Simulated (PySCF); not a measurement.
# C₄H₇NSi: core binding energies at several levels of theory, part 3 of 4

PySCF 2.14.0. Atoms count from 0. The steps go on from the part before.

**7. X-ray photoelectron lines: HF, X2C**

Job settings and geometry (Å):

```
{"job": {"kind": "xps", "xc": "HF"}, "charge": 0, "multiplicity": 1}
C     -2.398196    -0.524153    -0.811761
N     -2.564054     0.371732     0.061082
Si    -1.284965     1.110940     1.008707
C      0.370691     0.438729     0.602253
C      1.450311    -0.046492     0.304954
C      2.741450    -0.612988    -0.036480
H     -1.410914    -0.955518    -1.085998
H     -3.265494    -0.933757    -1.363299
H     -1.318096     2.575124     0.738559
H     -1.592320     0.861185     2.444372
H      3.246525    -1.008496     0.858555
H      3.397879     0.145875    -0.490127
H      2.632035    -1.439616    -0.755609
```

Level: delta-SCF UKS HF, pcX-2 on the ionised atom, pcseg-1 elsewhere, spin-free X2C.

Log:

```text
ground state, core basis on atom 0 (C), 154 functions
  cycle   1  E = -499.37188958  |g| = 4.97e-01
  cycle   2  E = -499.44555240  |g| = 2.56e-01
  cycle   3  E = -499.46008491  |g| = 8.84e-02
  cycle   4  E = -499.46261937  |g| = 2.43e-02
  cycle   5  E = -499.46280479  |g| = 7.02e-03
  cycle   6  E = -499.46282753  |g| = 3.26e-03
  cycle   7  E = -499.46283439  |g| = 1.57e-03
  cycle   8  E = -499.46283582  |g| = 4.20e-04
  E(ground) = -499.46283582 Eh
hole in C 1s of atom 0
  cycle   1  E = -488.16378895  |g| = 1.48e+00
  cycle   2  E = -488.45801333  |g| = 8.92e-01
  cycle   3  E = -488.71164544  |g| = 1.70e-01
  cycle   4  E = -488.72494418  |g| = 6.20e-02
  cycle   5  E = -488.72744354  |g| = 2.83e-02
  cycle   6  E = -488.72964535  |g| = 2.27e-02
  cycle   7  E = -488.73129031  |g| = 2.10e-02
  cycle   8  E = -488.73307630  |g| = 1.96e-02
  cycle   9  E = -488.73761257  |g| = 1.15e-02
  cycle  10  E = -488.73842604  |g| = 3.37e-03
  cycle  11  E = -488.73843720  |g| = 1.86e-03
  cycle  12  E = -488.73844849  |g| = 1.01e-03
  cycle  13  E = -488.73845074  |g| = 5.03e-04
  cycle  14  E = -488.73845092  |g| = 4.72e-04
  E(ion) = -488.73845092 Eh   <S^2> = 1.1442   hole on atom = 1.000   binding energy = 291.825 eV
ground state, core basis on atom 1 (N), 154 functions
  cycle   1  E = -499.47695932  |g| = 3.32e-02
  cycle   2  E = -499.47706734  |g| = 9.35e-03
  cycle   3  E = -499.47708056  |g| = 5.51e-03
  cycle   4  E = -499.47708700  |g| = 4.57e-04
  E(ground) = -499.47708700 Eh
hole in N 1s of atom 1
  cycle   1  E = -483.92352060  |g| = 1.84e+00
  cycle   2  E = -484.28578607  |g| = 1.13e+00
  cycle   3  E = -484.63249464  |g| = 1.37e-01
  cycle   4  E = -484.64015627  |g| = 3.58e-02
  cycle   5  E = -484.64115528  |g| = 1.98e-02
  cycle   6  E = -484.64190112  |g| = 1.34e-02
  cycle   7  E = -484.64226811  |g| = 8.61e-03
  cycle   8  E = -484.64254443  |g| = 5.28e-03
  cycle   9  E = -484.64268334  |g| = 1.99e-03
  cycle  10  E = -484.64270330  |g| = 6.11e-04
  cycle  11  E = -484.64270428  |g| = 2.55e-04
  E(ion) = -484.64270428 Eh   <S^2> = 0.8240   hole on atom = 1.000   binding energy = 403.664 eV
ground state, core basis on atom 2 (Si), 165 functions
  cycle   1  E = -499.53359398  |g| = 7.55e-02
  cycle   2  E = -499.53385635  |g| = 1.51e-02
  cycle   3  E = -499.53388657  |g| = 9.14e-03
  cycle   4  E = -499.53390466  |g| = 1.07e-03
  cycle   5  E = -499.53390513  |g| = 4.39e-04
  E(ground) = -499.53390513 Eh
hole in Si 1s of atom 2
  cycle   1  E = -430.57622878  |g| = 4.32e+00
  cycle   2  E = -431.49436277  |g| = 1.02e+00
  cycle   3  E = -431.61033792  |g| = 1.73e-01
  cycle   4  E = -431.62084051  |g| = 8.60e-02
  cycle   5  E = -431.62457123  |g| = 1.17e-02
  cycle   6  E = -431.62467153  |g| = 4.48e-03
  cycle   7  E = -431.62470502  |g| = 2.16e-03
  cycle   8  E = -431.62471633  |g| = 1.24e-03
  cycle   9  E = -431.62472041  |g| = 8.94e-04
  cycle  10  E = -431.62472343  |g| = 7.05e-04
  cycle  11  E = -431.62472599  |g| = 5.96e-04
  cycle  12  E = -431.62472860  |g| = 5.24e-04
  cycle  13  E = -431.62473343  |g| = 3.77e-04
  E(ion) = -431.62473343 Eh   <S^2> = 0.7555   hole on atom = 1.000   binding energy = 1847.903 eV
hole in Si 2p of atom 2
  cycle   1  E = -495.29024385  |g| = 1.21e+00
  cycle   2  E = -495.55595035  |g| = 4.44e-01
  cycle   3  E = -495.60540509  |g| = 1.05e-01
  cycle   4  E = -495.61044613  |g| = 3.49e-02
  cycle   5  E = -495.61115046  |g| = 8.68e-03
  cycle   6  E = -495.61123069  |g| = 4.16e-03
  cycle   7  E = -495.61126764  |g| = 2.16e-03
  cycle   8  E = -495.61127935  |g| = 1.51e-03
  cycle   9  E = -495.61128612  |g| = 1.27e-03
  cycle  10  E = -495.61129370  |g| = 1.15e-03
  cycle  11  E = -495.61130672  |g| = 9.76e-04
  cycle  12  E = -495.61132697  |g| = 6.68e-04
  cycle  13  E = -495.61133816  |g| = 3.73e-04
  E(ion) = -495.61133816 Eh   <S^2> = 0.7623   hole on atom = 1.002   binding energy = 106.738 eV
  2p3/2 = 106.530 eV   2p1/2 = 107.124 eV
ground state, core basis on atom 3 (C), 154 functions
  cycle   1  E = -499.46587859  |g| = 3.12e-02
  cycle   2  E = -499.46601740  |g| = 6.79e-03
  cycle   3  E = -499.46602609  |g| = 4.86e-03
  cycle   4  E = -499.46603190  |g| = 6.69e-04
  cycle   5  E = -499.46603212  |g| = 2.55e-04
  E(ground) = -499.46603212 Eh
hole in C 1s of atom 3
  cycle   1  E = -488.25118654  |g| = 1.50e+00
  cycle   2  E = -488.48063495  |g| = 9.78e-01
  cycle   3  E = -488.80328181  |g| = 2.15e-01
  cycle   4  E = -488.82297096  |g| = 5.43e-02
  cycle   5  E = -488.82514028  |g| = 2.48e-02
  cycle   6  E = -488.82701770  |g| = 2.16e-02
  cycle   7  E = -488.83005778  |g| = 1.79e-02
  cycle   8  E = -488.83306318  |g| = 1.16e-02
  cycle   9  E = -488.83366591  |g| = 4.40e-03
  cycle  10  E = -488.83366606  |g| = 2.36e-03
  cycle  11  E = -488.83368334  |g| = 5.56e-04
  cycle  12  E = -488.83368377  |g| = 3.06e-04
  E(ion) = -488.83368377 Eh   <S^2> = 1.1037   hole on atom = 1.000   binding energy = 289.321 eV
ground state, core basis on atom 4 (C), 154 functions
  cycle   1  E = -499.46572215  |g| = 2.85e-02
  cycle   2  E = -499.46580250  |g| = 1.22e-02
  cycle   3  E = -499.46583138  |g| = 5.82e-03
  cycle   4  E = -499.46583963  |g| = 3.11e-04
  E(ground) = -499.46583963 Eh
hole in C 1s of atom 4
  cycle   1  E = -488.21090596  |g| = 1.50e+00
  cycle   2  E = -488.41187123  |g| = 1.03e+00
  cycle   3  E = -488.76061359  |g| = 2.30e-01
  cycle   4  E = -488.78367402  |g| = 6.14e-02
  cycle   5  E = -488.78652669  |g| = 2.91e-02
  cycle   6  E = -488.78885565  |g| = 2.68e-02
  cycle   7  E = -488.79183104  |g| = 2.52e-02
  cycle   8  E = -488.79780328  |g| = 1.99e-02
  cycle   9  E = -488.80024448  |g| = 1.85e-02
  cycle  10  E = -488.80056384  |g| = 1.02e-02
  cycle  11  E = -488.80109368  |g| = 7.76e-04
  cycle  12  E = -488.80109405  |g| = 5.32e-04
  cycle  13  E = -488.80109505  |g| = 2.42e-04
  E(ion) = -488.80109505 Eh   <S^2> = 1.2889   hole on atom = 1.000   binding energy = 290.202 eV
ground state, core basis on atom 5 (C), 154 functions
  cycle   1  E = -499.45996170  |g| = 2.43e-02
  cycle   2  E = -499.46001483  |g| = 5.07e-03
  cycle   3  E = -499.46002017  |g| = 3.22e-03
  cycle   4  E = -499.46002257  |g| = 5.97e-04
  cycle   5  E = -499.46002270  |g| = 2.55e-04
  E(ground) = -499.46002270 Eh
hole in C 1s of atom 5
  cycle   1  E = -488.19163804  |g| = 1.49e+00
  cycle   2  E = -488.54794548  |g| = 7.35e-01
  cycle   3  E = -488.72592632  |g| = 1.43e-01
  cycle   4  E = -488.73382195  |g| = 6.28e-02
  cycle   5  E = -488.73585169  |g| = 1.66e-02
  cycle   6  E = -488.73630499  |g| = 9.87e-03
  cycle   7  E = -488.73655317  |g| = 4.34e-03
  cycle   8  E = -488.73661353  |g| = 2.81e-03
  cycle   9  E = -488.73664488  |g| = 2.62e-03
  cycle  10  E = -488.73669031  |g| = 2.48e-03
  cycle  11  E = -488.73678489  |g| = 2.18e-03
  cycle  12  E = -488.73696060  |g| = 1.12e-03
  cycle  13  E = -488.73699227  |g| = 4.19e-04
  cycle  14  E = -488.73699254  |g| = 2.06e-04
  E(ion) = -488.73699254 Eh   <S^2> = 0.8351   hole on atom = 1.000   binding energy = 291.789 eV
```

It took 34 s on 1 thread of Arm Neoverse V2, shared host; peak memory 0.72 GiB.

The holes in one table. −ε is the ground-state orbital energy:

| hole | stands for | environment | ΔSCF (eV; 2p as the shell's mean) | −ε (eV) | ⟨S²⟩ |
| --- | --- | --- | --- | --- | --- |
| C1s on C0 | C0 | C=N carbon | 291.83 (doubtful) | 307.5 | 1.144 |
| N1s on N1 | N1 | imine nitrogen | 403.66 | 423.2 | 0.824 |
| Si1s on Si2 | Si2 | silicon bonded to C, N, 2 H | 1847.90 | 1876.4 | 0.755 |
| Si2p on Si2 | Si2 | silicon bonded to C, N, 2 H | 106.73 | 115.5 | 0.762 |
| C1s on C3 | C3 | alkyne carbon | 289.32 (doubtful) | 305.2 | 1.104 |
| C1s on C4 | C4 | alkyne carbon | 290.20 (doubtful) | 306.3 | 1.289 |
| C1s on C5 | C5 | propargylic methyl carbon | 291.79 | 306.6 | 0.835 |

Doubtful: the ion did not converge, its hole moved, or its ⟨S²⟩ is well above 0.75.

With the spin-orbit splitting: Si2 2p3/2 106.53, 2p1/2 107.12 eV. The table gives each 2p level as the mean over the whole 2p shell (two parts 2p3/2, one part 2p1/2), which differs a little from the single hole in the log.

**8. Core-electron binding energies: SCAN, X2C**

The job, as its differences from that of step 7:

```diff
@@ -1,2 +1,2 @@
-{"job": {"kind": "xps", "xc": "HF"}, "charge": 0, "multiplicity": 1}
+{"job": {"kind": "xps", "basis": "pcX-1"}, "charge": 0, "multiplicity": 1}
 C     -2.398196    -0.524153    -0.811761
```

Method: delta-SCF UKS SCAN, pcX-1 on the ionised atom, pcseg-1 elsewhere, spin-free X2C.

Log:

```text
ground state, core basis on atom 0 (C), 133 functions
  cycle   1  E = -501.20756827  |g| = 5.49e-01
  cycle   2  E = -501.06572271  |g| = 9.03e-01
  cycle   3  E = -501.26474315  |g| = 2.88e-01
  cycle   4  E = -501.28614846  |g| = 5.35e-02
  cycle   5  E = -501.28627629  |g| = 5.15e-02
  cycle   6  E = -501.28695771  |g| = 9.42e-03
  cycle   7  E = -501.28698076  |g| = 2.71e-03
  cycle   8  E = -501.28698413  |g| = 9.71e-04
  cycle   9  E = -501.28698337  |g| = 2.04e-04
  E(ground) = -501.32849229 Eh
hole in C 1s of atom 0
  cycle   1  E = -489.98866395  |g| = 1.49e+00
  cycle   2  E = -487.69811443  |g| = 2.29e+00
  cycle   3  E = -489.15261591  |g| = 1.47e+00
  cycle   4  E = -490.46350368  |g| = 4.53e-01
  cycle   5  E = -490.47975556  |g| = 4.05e-01
  cycle   6  E = -490.54680056  |g| = 1.36e-01
  cycle   7  E = -490.55777386  |g| = 4.34e-02
  cycle   8  E = -490.55868623  |g| = 1.67e-02
  cycle   9  E = -490.55892436  |g| = 7.22e-03
  cycle  10  E = -490.55901934  |g| = 5.01e-03
  cycle  11  E = -490.55909285  |g| = 2.77e-03
  cycle  12  E = -490.55912364  |g| = 1.56e-03
  cycle  13  E = -490.55912816  |g| = 7.90e-04
  cycle  14  E = -490.55912888  |g| = 3.77e-04
  E(ion) = -490.59912993 Eh   <S^2> = 0.8276   hole on atom = 1.000   binding energy = 291.961 eV
ground state, core basis on atom 1 (N), 133 functions
  cycle   1  E = -501.28737671  |g| = 6.70e-02
  cycle   2  E = -501.28300809  |g| = 1.52e-01
  cycle   3  E = -501.28825760  |g| = 1.35e-02
  cycle   4  E = -501.28829274  |g| = 7.14e-03
  cycle   5  E = -501.28830284  |g| = 4.63e-03
  cycle   6  E = -501.28830755  |g| = 9.36e-04
  cycle   7  E = -501.28830700  |g| = 1.62e-04
  E(ground) = -501.32856680 Eh
hole in N 1s of atom 1
  cycle   1  E = -485.71690737  |g| = 1.86e+00
  cycle   2  E = -483.31069716  |g| = 2.48e+00
  cycle   3  E = -485.73150068  |g| = 1.04e+00
  cycle   4  E = -486.39592956  |g| = 2.67e-01
  cycle   5  E = -486.34228833  |g| = 4.04e-01
  cycle   6  E = -486.42457392  |g| = 9.89e-02
  cycle   7  E = -486.42990000  |g| = 1.72e-02
  cycle   8  E = -486.43006254  |g| = 6.25e-03
  cycle   9  E = -486.43009014  |g| = 3.05e-03
  cycle  10  E = -486.43009771  |g| = 1.64e-03
  cycle  11  E = -486.43010034  |g| = 7.36e-04
  cycle  12  E = -486.43010014  |g| = 3.28e-04
  E(ion) = -486.46967749 Eh   <S^2> = 0.7802   hole on atom = 1.000   binding energy = 404.331 eV
ground state, core basis on atom 2 (Si), 145 functions
  cycle   1  E = -501.38542583  |g| = 1.85e-01
  cycle   2  E = -501.38357055  |g| = 1.02e-01
  cycle   3  E = -501.38063623  |g| = 1.48e-01
  cycle   4  E = -501.38588104  |g| = 1.51e-02
  cycle   5  E = -501.38590014  |g| = 1.19e-02
  cycle   6  E = -501.38593661  |g| = 2.04e-03
  cycle   7  E = -501.38593738  |g| = 3.44e-04
  E(ground) = -501.38569074 Eh
hole in Si 1s of atom 2
  cycle   1  E = -432.44625677  |g| = 4.35e+00
  cycle   2  E = -432.24712352  |g| = 2.22e+00
  cycle   3  E = -432.32718495  |g| = 1.38e+00
  cycle   4  E = -433.24445736  |g| = 6.93e-01
  cycle   5  E = -433.47409779  |g| = 2.29e-01
  cycle   6  E = -433.49994832  |g| = 6.57e-02
  cycle   7  E = -433.50226096  |g| = 1.89e-02
  cycle   8  E = -433.50245531  |g| = 6.99e-03
  cycle   9  E = -433.50248343  |g| = 2.89e-03
  cycle  10  E = -433.50248676  |g| = 1.70e-03
  cycle  11  E = -433.50248901  |g| = 4.26e-04
  E(ion) = -433.51088992 Eh   <S^2> = 0.7523   hole on atom = 1.000   binding energy = 1846.967 eV
hole in Si 2p of atom 2
  cycle   1  E = -497.10383561  |g| = 1.23e+00
  cycle   2  E = -496.68655286  |g| = 1.27e+00
  cycle   3  E = -497.09861212  |g| = 7.52e-01
  cycle   4  E = -497.40060534  |g| = 2.32e-01
  cycle   5  E = -497.42390301  |g| = 8.32e-02
  cycle   6  E = -497.42729683  |g| = 2.95e-02
  cycle   7  E = -497.42772609  |g| = 1.43e-02
  cycle   8  E = -497.42781688  |g| = 3.60e-03
  cycle   9  E = -497.42782345  |g| = 9.36e-04
  cycle  10  E = -497.42782375  |g| = 3.85e-04
  E(ion) = -497.43884007 Eh   <S^2> = 0.7514   hole on atom = 1.003   binding energy = 107.399 eV
  2p3/2 = 107.164 eV   2p1/2 = 107.786 eV
ground state, core basis on atom 3 (C), 133 functions
  cycle   1  E = -501.28808349  |g| = 4.55e-02
  cycle   2  E = -501.28752792  |g| = 6.45e-02
  cycle   3  E = -501.28835039  |g| = 2.96e-02
  cycle   4  E = -501.28859016  |g| = 5.68e-03
  cycle   5  E = -501.28859567  |g| = 3.08e-03
  cycle   6  E = -501.28859763  |g| = 1.10e-03
  cycle   7  E = -501.28859925  |g| = 9.95e-05
  E(ground) = -501.33088984 Eh
hole in C 1s of atom 3
  cycle   1  E = -490.06381514  |g| = 1.51e+00
  cycle   2  E = -488.15432841  |g| = 2.21e+00
  cycle   3  E = -490.34930990  |g| = 7.35e-01
  cycle   4  E = -490.46101378  |g| = 6.11e-01
  cycle   5  E = -490.61884686  |g| = 2.21e-01
  cycle   6  E = -490.64225419  |g| = 6.12e-02
  cycle   7  E = -490.64450775  |g| = 1.91e-02
  cycle   8  E = -490.64475644  |g| = 1.45e-02
  cycle   9  E = -490.64497421  |g| = 6.60e-03
  cycle  10  E = -490.64508202  |g| = 4.42e-03
  cycle  11  E = -490.64511564  |g| = 2.14e-03
  cycle  12  E = -490.64511932  |g| = 5.44e-04
  cycle  13  E = -490.64512033  |g| = 1.50e-04
  E(ion) = -490.68611243 Eh   <S^2> = 0.8293   hole on atom = 1.000   binding energy = 289.659 eV
ground state, core basis on atom 4 (C), 133 functions
  cycle   1  E = -501.28765223  |g| = 6.79e-02
  cycle   2  E = -501.27879915  |g| = 1.94e-01
  cycle   3  E = -501.28872563  |g| = 1.01e-02
  cycle   4  E = -501.28874391  |g| = 6.36e-03
  cycle   5  E = -501.28875322  |g| = 3.09e-03
  cycle   6  E = -501.28875420  |g| = 3.74e-04
  E(ground) = -501.33128342 Eh
hole in C 1s of atom 4
  cycle   1  E = -490.03303396  |g| = 1.51e+00
  cycle   2  E = -486.33896784  |g| = 2.67e+00
  cycle   3  E = -490.09448449  |g| = 9.48e-01
  cycle   4  E = -490.34311555  |g| = 7.45e-01
  cycle   5  E = -490.57796142  |g| = 2.70e-01
  cycle   6  E = -490.61071964  |g| = 8.20e-02
  cycle   7  E = -490.61373553  |g| = 4.29e-02
  cycle   8  E = -490.61467962  |g| = 1.77e-02
  cycle   9  E = -490.61500822  |g| = 7.50e-03
  cycle  10  E = -490.61516299  |g| = 5.08e-03
  cycle  11  E = -490.61524110  |g| = 2.22e-03
  cycle  12  E = -490.61524847  |g| = 1.03e-03
  cycle  13  E = -490.61524980  |g| = 4.26e-04
  E(ion) = -490.65603093 Eh   <S^2> = 0.8535   hole on atom = 1.000   binding energy = 290.488 eV
ground state, core basis on atom 5 (C), 133 functions
  cycle   1  E = -501.28741552  |g| = 4.54e-02
  cycle   2  E = -501.28577098  |g| = 8.95e-02
  cycle   3  E = -501.28769384  |g| = 2.71e-02
  cycle   4  E = -501.28788803  |g| = 3.54e-03
  cycle   5  E = -501.28789260  |g| = 1.41e-03
  cycle   6  E = -501.28789197  |g| = 4.37e-04
  E(ground) = -501.32938443 Eh
hole in C 1s of atom 5
  cycle   1  E = -490.01195929  |g| = 1.50e+00
  cycle   2  E = -486.68199872  |g| = 2.57e+00
  cycle   3  E = -489.66047525  |g| = 1.19e+00
  cycle   4  E = -490.45407307  |g| = 4.65e-01
  cycle   5  E = -490.53617973  |g| = 2.15e-01
  cycle   6  E = -490.55920739  |g| = 9.57e-02
  cycle   7  E = -490.56272597  |g| = 5.37e-02
  cycle   8  E = -490.56413148  |g| = 9.02e-03
  cycle   9  E = -490.56418857  |g| = 2.82e-03
  cycle  10  E = -490.56419938  |g| = 1.64e-03
  cycle  11  E = -490.56420523  |g| = 1.08e-03
  cycle  12  E = -490.56421042  |g| = 7.11e-04
  cycle  13  E = -490.56421054  |g| = 4.33e-04
  E(ion) = -490.60486447 Eh   <S^2> = 0.7694   hole on atom = 1.000   binding energy = 291.829 eV
```

It took 34 s on 1 thread of Arm Neoverse V2, shared host; peak memory 0.53 GiB.

The holes in one table. −ε is the ground-state orbital energy:

| hole | stands for | environment | ΔSCF (eV; 2p as the shell's mean) | −ε (eV) | ⟨S²⟩ |
| --- | --- | --- | --- | --- | --- |
| C1s on C0 | C0 | C=N carbon | 291.96 | 275.1 | 0.828 |
| N1s on N1 | N1 | imine nitrogen | 404.33 | 385.5 | 0.780 |
| Si1s on Si2 | Si2 | silicon bonded to C, N, 2 H | 1846.97 | 1793.8 | 0.752 |
| Si2p on Si2 | Si2 | silicon bonded to C, N, 2 H | 107.37 | 96.6 | 0.751 |
| C1s on C3 | C3 | alkyne carbon | 289.66 | 273.1 | 0.829 |
| C1s on C4 | C4 | alkyne carbon | 290.49 (doubtful) | 273.9 | 0.854 |
| C1s on C5 | C5 | propargylic methyl carbon | 291.83 | 274.5 | 0.769 |

Doubtful: the ion did not converge, its hole moved, or its ⟨S²⟩ is well above 0.75.

With the spin-orbit splitting: Si2 2p3/2 107.16, 2p1/2 107.79 eV. The table gives each 2p level as the mean over the whole 2p shell (two parts 2p3/2, one part 2p1/2), which differs a little from the single hole in the log.

[end of part 3 of 4]
